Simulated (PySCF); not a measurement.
**GeH2 (SMILES [H][Ge][H]): CCSD(T)/STO-3G**

What is the energy change on altering one bond length of GeH2 at CCSD(T)/STO-3G? The job is set up through a Python script.

Program for the calculation: PySCF 2.14.0.

13 further runs of the same task are left out: 1 that didn't finish, 12 set aside as unsound or not needed.

## Step 1: The system as given

GeH2: 3 atoms, total charge 0, spin state singlet. SMILES: `[H][Ge][H]`. Geometry: a GFN2-xTB relaxation, a rough one for these elements and not checked as a minimum.

Bond lengths: Ge1–H2 1.609 Å, Ge1–H3 1.607 Å. Angles: H2–Ge1–H3 86.5°.

## Step 2: A single-point energy at CCSD(T)/STO-3G

Input file input.py:

```python
# GeH2
from pyscf import gto, cc

molecule = gto.M(
    atom=[
    ('Ge', (0.004590, -0.009050, -0.781020)),
    ('H', (1.098840, -0.017820, 0.398440)),
    ('H', (-1.103430, 0.026870, 0.382580)),
],
    spin=0,
    max_memory=1860,
    verbose=3,
    basis='sto-3g',
)

myscf = molecule.RHF()
myscf.conv_tol = 1e-10
myscf.kernel()
if not myscf.converged:
    myscf = myscf.newton().run(myscf.mo_coeff, myscf.mo_occ)

mycc = cc.CCSD(myscf, frozen=9)
mycc.kernel()
e_t = mycc.ccsd_t()
e_tot = mycc.e_tot + e_t
print(f'total energy: {e_tot:.8f} hartree')
```

Command:

```
$ OMP_NUM_THREADS=1 python input.py
```

What it wrote:

```text
converged SCF energy = -2052.81779585146
E(CCSD) = -2052.871643862959  E_corr = -0.05384801149918582
CCSD(T) correction = -0.000148912774158324
total energy: -2052.87179278 hartree
```

Run time: 0.66 s. Hardware: 1 thread of Arm Neoverse V2, shared host; peak memory 0.12 GiB.

## Step 3: The distorted shape at the same level

Input file calc.py:

```python
from pyscf import gto, scf, cc

mol = gto.M(
    atom='''
Ge   0.558572  -0.027009  -1.362791
H    1.652822  -0.035779  -0.183331
H   -1.103430   0.026870   0.382580
''',
    spin=0,
    charge=0,
    basis='sto-3g',
    max_memory=1860,
    verbose=3,
)

hf = scf.RHF(mol)
hf.conv_tol = 1e-10
hf.kernel()
if not hf.converged:
    hf = hf.newton().run(hf.mo_coeff, hf.mo_occ)

mycc = cc.CCSD(hf, frozen=9)
mycc.kernel()
e_t = mycc.ccsd_t()
e_tot = mycc.e_tot + e_t
print('E = %.10f Eh' % e_tot)
```

Command:

```
$ OMP_NUM_THREADS=1 python calc.py
```

What it wrote:

```text
converged SCF energy = -2052.67242955997
E(CCSD) = -2052.773433663134  E_corr = -0.1010041031677957
CCSD(T) correction = -0.000267103007328375
E = -2052.7737007661 Eh
```

Run time: 0.56 s. Hardware: 1 thread of Arm Neoverse V2, shared host; peak memory 0.1 GiB.

## Step 4: Results

Level: CCSD(T)/STO-3G, 9 core orbitals frozen.

```
                                                          quantity           value
                                         first shape: total energy  -2052.87179 Eh
                 first shape: dipole moment (Hartree–Fock density)          0.16 D
                  first shape: HOMO energy (Hartree–Fock orbitals)        -6.47 eV
                  first shape: LUMO energy (Hartree–Fock orbitals)         4.69 eV
                first shape: HOMO–LUMO gap (Hartree–Fock orbitals)        11.16 eV
          first shape: correlation energy (9 core orbitals frozen)       -54.0 mEh
                                       first shape: (T) correction       -0.15 mEh
                                        first shape: T1 diagnostic           0.006
                                     distorted shape: total energy  -2052.77370 Eh
             distorted shape: dipole moment (Hartree–Fock density)          1.72 D
              distorted shape: HOMO energy (Hartree–Fock orbitals)        -5.35 eV
              distorted shape: LUMO energy (Hartree–Fock orbitals)         4.25 eV
            distorted shape: HOMO–LUMO gap (Hartree–Fock orbitals)         9.60 eV
      distorted shape: correlation energy (9 core orbitals frozen)      -101.3 mEh
                                   distorted shape: (T) correction       -0.27 mEh
                                    distorted shape: T1 diagnostic           0.018
energy change with the Ge1–H3 bond stretched from 1.607 to 2.411 Å        2.669 eV
```

One bond (distorted shape) is far stretched, which a spin-restricted single reference describes badly; perturbation theory on it can break down and give far too much correlation. With the Ge1–H3 bond stretched from 1.607 to 2.411 Å the energy rises by 2.67 eV (258 kJ/mol). The first shape isn't relaxed at this level, so the change isn't measured from a minimum. A restricted reference can't describe the breaking bond well at this length. The minimal basis adds a large error of its own. Mulliken charges (first shape) of the mean-field density run from -0.19 on H2 to +0.37 on Ge1. The triples (first shape) make up 0.3 % of the correlation energy. The triples (distorted shape) make up 0.3 % of the correlation energy.
